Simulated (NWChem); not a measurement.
Molecule: mesitylene (C9H12); SMILES Cc1cc(C)cc(C)c1

Program: NWChem. Each level has its own optimisation. Brackets give each atom's bonded neighbours.

```json
[
 {"level": "Hartree-Fock/STO-3G", "r C–C [C(CCC)–C(CHHH)] (Å)": "1.528", "r C–C [C(CCC)–C(CCH)] (Å)": "1.390", "r C–H [C(CCH)–H(C)] (Å)": "1.082", "dipole (D)": "0.03"},
 {"level": "Hartree-Fock/3-21G", "r C–C [C(CCC)–C(CHHH)] (Å)": "1.518", "r C–C [C(CCC)–C(CCH)] (Å)": "1.386", "r C–H [C(CCH)–H(C)] (Å)": "(withheld)", "dipole (D)": "0.04"},
 {"level": "PBE0/def2-SVP", "r C–C [C(CCC)–C(CHHH)] (Å)": "1.503", "r C–C [C(CCC)–C(CCH)] (Å)": "1.398", "r C–H [C(CCH)–H(C)] (Å)": "1.095", "dipole (D)": "0.06"}
]
```

**Question.** Some entries are withheld; supply them.

**Answer.** 
- Hartree-Fock/3-21G, r C–H [C(CCH)–H(C)] (Å): 1.074
